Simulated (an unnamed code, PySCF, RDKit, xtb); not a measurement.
# HfH3SeO2F: which of the isomers drawn lies lowest?, part 2 of 2

Which of a sample of isomers of HfH3SeO2F is the most stable in the gas at 298.15 K, and what are its properties? The sample is small against all isomers, and the most stable one of this formula need not be in it. One structure proposed beforehand is put among the starts (marked given), to see whether the search confirms or beats it.

xtb, the unnamed code and PySCF; isolated molecules. The steps go on from the part before.

## 11. c877 at CCSD(T)/def2-SVP

input.yaml reads:

```yaml
crystal:
  periodic: [false, false, false]
  atoms:
    - symbol: F
      position_ang: [-2.525733, -1.201171, -0.795383]
    - symbol: Hf
      position_ang: [-0.707251, -0.560265, -0.605530]
    - symbol: O
      position_ang: [-0.410208, 1.652889, -0.425749]
    - symbol: O
      position_ang: [0.238996, -1.305115, 0.919159]
    - symbol: Se
      position_ang: [0.603659, -0.630703, -2.617085]
    - symbol: H
      position_ang: [-0.124777, 2.189243, 0.330357]
    - symbol: H
      position_ang: [0.207824, 1.790682, -1.175791]
    - symbol: H
      position_ang: [1.045510, -1.764610, 1.174021]
basis:
  gaussian:
    orbitals: def2-SVP
magnetization:
  spin_polarized: false
  initial_magnetization: 0
correlation:
  method: ccsd_t
  frozen_orbitals: {Se: 9, F: 1, O: 1, H: 0, Hf: 0}
```

Run with:

```
$ dft run input.yaml --threads 2 --pin off --max-ram 4350MiB --events-out events.jsonl --progress --plain --runs-dir runs
```

Standard output (excerpt; [...] marks lines left out):

```text
Warning: RAYON_NUM_THREADS=2 ignored (pool sized by the plan → 2); use --threads N
Functional definition: HF
  name "HF"
[...]
1170 factors; integrals over basis functions are off by at most 9.5e-4 eV
[...]
mean field -73415.12940084 eV, -2697.9562429188 hartree, gradient 2.3e-6 eV, S^2 0.000000; 0 other end points of the search recorded, 0 dependent functions left out
12 core orbitals not correlated: weight in the atoms' cores, before any rotation towards them, 1.000 or more for the frozen orbitals, at most 0.000 for the correlated occupied ones
reference -73415.12940084 eV, -2697.9562429188 hartree; 25, 25 occupied and 84, 84 virtual orbitals, 1170 factors
second order -28.14041423 eV of doubles, -0.00000000 eV of singles
cycle   1  -27.32683139 eV  change    8.1e-1 eV  update   1.8e-1
[...]
cycle  11  -28.22207257 eV  change    5.8e-5 eV  update   1.8e-5
perturbative correction -0.81621913 eV, -0.0299954996 hartree
Total energy: -73444.16769254 eV, -2699.0233804559 hartree
```

It took 92 s on 2 threads of AMD EPYC (Zen 3), shared host; peak memory 0.81 GiB.

## 12. Free energies and the winner

Energies in kcal/mol from c147; G adds the thermal terms to the CCSD(T)/def2-SVP + MP2/def2-TZVPP - MP2/def2-SVP energy. The columns left of the relaxed level are at the tight-binding geometries.

```tsv
label	SMILES	spin	GFN2-xTB	r2SCAN-D4/def2-SVP	B3LYP-D3(BJ)/def2-SVP	HF/def2-SVP	MP2/def2-SVP	CCSD(T)/def2-SVP + MP2/def2-TZVPP - MP2/def2-SVP	G	share at equilibrium	T1
c147	[OH][Hf]([OH])([F])[SeH] ‡	singlet	0.0	0.0	0.0	0.0	0.0	0.0	0.0	100.0 %	0.015
c877	[OH][Hf]([OH2])([F])[Se] ‡	singlet	3.8	36.1	28.3	32.1	26.7	28.9	31.6	< 0.1 %	0.017
```

‡ marks the bonded skeleton alone, with all bonds drawn single: no Lewis structure was assigned that passes a check against the bond lengths.

Lowest found: c147, `[OH][Hf]([OH])([F])[SeH]` ‡, a singlet. Bond lengths: F1–Hf2 1.925 Å, Hf2–O3 1.921 Å, Hf2–O4 1.918 Å, Hf2–Se5 2.614 Å, O3–H6 0.958 Å, O4–H7 0.958 Å, Se5–H8 1.480 Å. Angles: F1–Hf2–O3 107.8°, F1–Hf2–O4 111.1°, F1–Hf2–Se5 109.5°, O3–Hf2–O4 114.4°, O3–Hf2–Se5 109.4°, O4–Hf2–Se5 104.6°, Hf2–O3–H6 173.7°, Hf2–O4–H7 170.2°, Hf2–Se5–H8 90.5°.

```xyz
8

F    -0.9994   -1.8882    0.7501
Hf    0.1861   -0.4843    0.1756
O    -0.4866    1.1745    0.8730
O     2.0007   -0.8707    0.6635
Se    0.2126   -0.3813   -2.4358
H    -0.7235    2.0236    1.2476
H     2.8715   -0.9866    1.0465
H    -1.2070    0.0360   -2.4476
```

‡ marks the bonded skeleton alone, with all bonds drawn single: no Lewis structure was assigned that passes a check against the bond lengths.

## 13. Density, orbitals and dipole (PBE0/def2-TZVPD)

input.yaml reads:

```yaml
crystal:
  periodic: [false, false, false]
  atoms:
    - {symbol: F, position_ang: [-0.999372, -1.888243, 0.750072]}
    - {symbol: Hf, position_ang: [0.186052, -0.484261, 0.175590]}
    - {symbol: O, position_ang: [-0.486616, 1.174455, 0.872968]}
    - {symbol: O, position_ang: [2.000656, -0.870742, 0.663521]}
    - {symbol: Se, position_ang: [0.212598, -0.381255, -2.435759]}
    - {symbol: H, position_ang: [-0.723450, 2.023616, 1.247619]}
    - {symbol: H, position_ang: [2.871546, -0.986589, 1.046495]}
    - {symbol: H, position_ang: [-1.206984, 0.036030, -2.447606]}
basis:
  gaussian:
    orbitals: def2-TZVPD
hamiltonian:
  xc: pbe0
output: {forces: true, orbitals: {seedname: orbitals}}
```

Run with:

```
$ dft run input.yaml --threads 2 --pin off --max-ram 4350MiB --events-out events.jsonl --progress --plain --runs-dir runs
```

Standard output (excerpt; [...] marks lines left out):

```text
Warning: RAYON_NUM_THREADS=2 ignored (pool sized by the plan → 2); use --threads N
Functional definition: PBE0
  name "PBE0"
[...]
1610 factors; their error is unknown
[...]
mean field -73511.83291926 eV, -2701.5100316727 hartree, gradient 3.1e-5 eV, S^2 0.000000; 0 other end points of the search recorded, 0 dependent functions left out
[...]
reference -73511.83297365 eV, -2701.5100336718 hartree; 37, 37 occupied and 210, 210 virtual orbitals, 1610 factors
Total energy: -73511.83297365 eV, -2701.5100336718 hartree
Atom 0 at    -0.999372    -1.888243     0.750072 Å, force     0.224073     0.246769    -0.079483 eV/Å
Atom 1 at     0.186052    -0.484261     0.175590 Å, force     0.024876     0.084249     0.189645 eV/Å
Atom 2 at    -0.486616     1.174455     0.872968 Å, force     0.055501    -0.104413    -0.017561 eV/Å
Atom 3 at     2.000656    -0.870742     0.663521 Å, force    -0.106220     0.027445     0.016710 eV/Å
Atom 4 at     0.212598    -0.381255    -2.435759 Å, force    -0.142100     0.032439     0.122352 eV/Å
Atom 5 at    -0.723450     2.023616     1.247619 Å, force     0.101589    -0.296683    -0.128086 eV/Å
Atom 6 at     2.871546    -0.986589     1.046495 Å, force    -0.312779     0.052088    -0.118659 eV/Å
Atom 7 at    -1.206984     0.036030    -2.447606 Å, force     0.155060    -0.041894     0.015082 eV/Å
Dipole moment:     0.279796     0.427317     0.473662 e Å
```

It took 35 s on 2 threads of AMD EPYC (Zen 3), shared host; peak memory 0.84 GiB.

## 14. Electronic excitations (TD-CAM-B3LYP/def2-SVPD)

An in-house driver calls PySCF's response routines at TD-CAM-B3LYP/def2-SVPD; it has no typed input.

Standard output:

```text
coarse grid: 39248 points
cycle   1  E = -2701.1898076335  dE = -1.358e+01  |g| = 1.190e+00  |ddm| = 7.872e+00
cycle   2  E = -2701.0345041585  dE =  1.553e-01  |g| = 1.561e+00  |ddm| = 2.115e+00
cycle   3  E = -2701.4813931711  dE = -4.469e-01  |g| = 1.827e-01  |ddm| = 1.029e+00
cycle   4  E = -2701.4887959162  dE = -7.403e-03  |g| = 5.805e-02  |ddm| = 2.510e-01
cycle   5  E = -2701.4897282623  dE = -9.323e-04  |g| = 1.264e-02  |ddm| = 8.404e-02
cycle   6  E = -2701.4897640543  dE = -3.579e-05  |g| = 3.493e-03  |ddm| = 1.964e-02
cycle   7  E = -2701.4897675042  dE = -3.450e-06  |g| = 1.189e-03  |ddm| = 5.909e-03
final grid: 78584 points
cycle   8  E = -2701.4897379912  dE = -3.055e-07  |g| = 1.490e-03  |ddm| = 3.482e-03
cycle   9  E = -2701.4897375881  dE =  4.030e-07  |g| = 2.204e-03  |ddm| = 2.800e-03
cycle  10  E = -2701.4897384404  dE = -8.523e-07  |g| = 1.167e-04  |ddm| = 1.463e-03
cycle  11  E = -2701.4897384455  dE = -5.067e-09  |g| = 4.605e-05  |ddm| = 2.310e-04
cycle  12  E = -2701.4897384467  dE = -1.145e-09  |g| = 1.584e-05  |ddm| = 1.014e-04
cycle  13  E = -2701.4897384468  dE = -1.819e-10  |g| = 7.252e-06  |ddm| = 4.569e-05
converged SCF energy = -2701.4897384468

Static polarisability (au): isotropic 76.815, principal 67.028 72.946 90.470

Singlet excitations
state   eV       nm        f      main configurations
  1   4.9139    252.3   0.00119   H->L+1 0.90
  2   5.4174    228.9   0.04089   H->L 0.52, H->L+2 0.15, H->L+4 0.11
  3   5.6695    218.7   0.04211   H->L+2 0.67, H->L 0.10
  4   5.7951    213.9   0.01132   H->L+4 0.51, H->L+3 0.21, H->L 0.09
  5   6.1793    200.6   0.00759   H-1->L+1 0.70, H-1->L 0.11
  6   6.3502    195.2   0.00116   H-1->L+2 0.52, H->L+6 0.18, H->L+5 0.09
  7   6.5183    190.2   0.01570   H->L+6 0.32, H-1->L+2 0.27, H->L+5 0.17
  8   6.6535    186.3   0.04721   H-1->L 0.39, H-1->L+4 0.32

Triplet excitations (Tamm-Dancoff, eV): 4.6527 5.0068 5.2103
```

The roots found:

```tsv
excited state	energy (eV)	strength
1	4.914	0.0012
2	5.417	0.0409
3	5.670	0.0421
4	5.795	0.0113
5	6.179	0.0076
6	6.350	0.0012
7	6.518	0.0157
8	6.654	0.0472
```

## 15. The cation at the same geometry (PBE0/def2-TZVPD)

input.yaml: that of step 13 with these lines changed.

```diff
@@ -14,4 +14,7 @@
     orbitals: def2-TZVPD
+total_charge: 1
+magnetization:
+  spin_polarized: true
+  initial_magnetization: 1
 hamiltonian:
   xc: pbe0
-output: {forces: true, orbitals: {seedname: orbitals}}
```

Run with:

```
$ dft run input.yaml --threads 2 --pin off --max-ram 4350MiB --events-out events.jsonl --progress --plain --runs-dir runs
```

Standard output:

```text
Warning: RAYON_NUM_THREADS=2 ignored (pool sized by the plan → 2); use --threads N
[... 2 set-up lines as earlier in the session ...]
  parameter a = 0.25
  parameter kappa = 0.804
  parameter beta = 0.06672455060314922
  exchange = (1 - a)*pbe_x(kappa = kappa, mu = beta*pi^2/3) + a*exact_x
  correlation = pbe_c(beta = beta)
1610 factors; their error is unknown
mean field evaluation 1: about -73477.9316 eV, gradient 8.8e1 eV
mean field evaluation 2: about -73229.3481 eV, gradient 2.3e2 eV
mean field evaluation 4: about -73502.0895 eV, gradient 9.7e0 eV
mean field evaluation 8: about -73502.3995 eV, gradient 8.4e-2 eV
mean field evaluation 16: about -73502.7169 eV, gradient 2.7e-3 eV
mean field -73502.71690908 eV, -2701.1750244777 hartree, gradient 2.0e-5 eV, S^2 0.754355; 2 other end points of the search recorded, 0 dependent functions left out
reference -73502.71695738 eV, -2701.1750262527 hartree; 37, 36 occupied and 210, 211 virtual orbitals, 1610 factors
Total energy: -73502.71695738 eV, -2701.1750262527 hartree
```

Run time: 65 s. Hardware: 2 threads of AMD EPYC (Zen 3), shared host; peak memory 1.1 GiB.

Difference from the parent: 9.12 eV.

## 16. The anion at the same geometry (PBE0/def2-TZVPD)

input.yaml: that of step 15 with these lines changed.

```diff
@@ -14,3 +14,3 @@
     orbitals: def2-TZVPD
-total_charge: 1
+total_charge: -1
 magnetization:
@@ -20 +20,3 @@
   xc: pbe0
+scf:
+  lower_state_search: "off"
```

Run with:

```
$ dft run input.yaml --threads 2 --pin off --max-ram 4350MiB --events-out events.jsonl --progress --plain --runs-dir runs
```

Standard output (excerpt; [...] marks lines left out):

```text
Warning: RAYON_NUM_THREADS=2 ignored (pool sized by the plan → 2); use --threads N
[... 2 set-up lines as earlier in the session ...]
[...]
1610 factors; their error is unknown
[...]
mean field -73511.52461557 eV, -2701.4987017212 hartree, gradient 2.8e-6 eV, S^2 0.750365; 0 other end points of the search recorded, 0 dependent functions left out
reference -73511.52465661 eV, -2701.4987032293 hartree; 38, 37 occupied and 209, 210 virtual orbitals, 1610 factors
Total energy: -73511.52465661 eV, -2701.4987032293 hartree
Checks for a lower state left out: stability, starts, cluster_reference, orbital_swaps, neighbouring_geometries, increment
```

Wall time 36 s (2 threads of AMD EPYC (Zen 3), shared host); peak memory 0.93 GiB.

Parent less the species with the added electron: -0.31 eV. The extra electron isn't bound at this geometry, so the number measures the basis, not the molecule.

## 17. The triplet at the same geometry (PBE0/def2-TZVPD)

input.yaml: that of step 16 with these lines changed.

```diff
@@ -14,9 +14,6 @@
     orbitals: def2-TZVPD
-total_charge: -1
 magnetization:
   spin_polarized: true
-  initial_magnetization: 1
+  initial_magnetization: 2
 hamiltonian:
-  xc: pbe0
-scf:
-  lower_state_search: "off"
+  xc: {name: PBE0}
```

Run with:

```
$ dft run input.yaml --threads 2 --pin off --max-ram 4350MiB --events-out events.jsonl --progress --plain --runs-dir runs
```

Standard output (excerpt; [...] marks lines left out):

```text
Warning: RAYON_NUM_THREADS=2 ignored (pool sized by the plan → 2); use --threads N
[... 7 set-up lines as earlier in the session ...]
1610 factors; their error is unknown
mean field evaluation 1: about -73492.7174 eV, gradient 6.5e1 eV
mean field evaluation 2: about -73398.9570 eV, gradient 1.5e2 eV
mean field evaluation 4: about -73505.9908 eV, gradient 1.6e1 eV
mean field evaluation 8: about -73506.8739 eV, gradient 5.8e-1 eV
mean field evaluation 16: about -73507.1982 eV, gradient 1.9e-2 eV
mean field evaluation 32: about -73507.1982 eV, gradient 6.4e-5 eV
mean field -73507.19819511 eV, -2701.3397087018 hartree, gradient 8.3e-6 eV, S^2 2.005781; 6 other end points of the search recorded, 0 dependent functions left out
reference -73507.19826237 eV, -2701.3397111737 hartree; 38, 36 occupied and 209, 211 virtual orbitals, 1610 factors
Total energy: -73507.19826237 eV, -2701.3397111737 hartree
```

It took 2.2 min on 2 threads of AMD EPYC (Zen 3), shared host; peak memory 1.1 GiB.

It lies 4.63 eV above the singlet.

## 18. What came out

This closing draws on all 2 parts.

| quantity | value |
| --- | --- |
| lowest structure found | [OH][Hf]([OH])([F])[SeH] ‡, singlet |
| next finalist | [OH][Hf]([OH2])([F])[Se] ‡, singlet, 31.6 kcal/mol higher in G |
| share at equilibrium, among the finalists | 100.0 % |
| funnel | 17 starts, 15 minima at GFN2-xTB, 7 screening runs, 3 relaxed, 2 ranked |
| dipole moment (PBE0/def2-TZVPD) | 3.35 D |
| HOMO energy (PBE0/def2-TZVPD) | -6.99 eV |
| LUMO energy (PBE0/def2-TZVPD) | -0.72 eV |
| HOMO–LUMO gap (PBE0/def2-TZVPD) | 6.26 eV |
| lowest excitation (TD-CAM-B3LYP/def2-SVPD) | 4.91 eV (f = 0.001) |
| strongest of the states computed, same level | 6.65 eV (f = 0.047) |
| lowest triplet excitation, same level, Tamm-Dancoff | 4.65 eV |
| vertical ionisation energy | 9.12 eV |
| vertical electron affinity | -0.31 eV (unbound: the value depends on the basis) |
| vertical triplet less singlet | +4.63 eV |

What this shows: `[OH][Hf]([OH])([F])[SeH]` ‡ comes out lowest. Among the finalists first place is clear (31.6 kcal/mol); structures outside the list aren't covered. GFN2-xTB, r2SCAN-D4/def2-SVP, B3LYP-D3(BJ)/def2-SVP, HF/def2-SVP and MP2/def2-SVP already put its bonding pattern lowest among the structures in one piece. Spin-orbit coupling, which matters for elements this heavy, is left out. 5 minima inside the window were never screened. The search is not exhaustive (a finite list of starts, one conformer a finalist), so a lower isomer can't be ruled out. Only 1 drawn pattern was tried, so whole families of isomers are missing, and the result ranks this sample alone.

‡ marks the bonded skeleton alone, with all bonds drawn single: no Lewis structure was assigned that passes a check against the bond lengths.
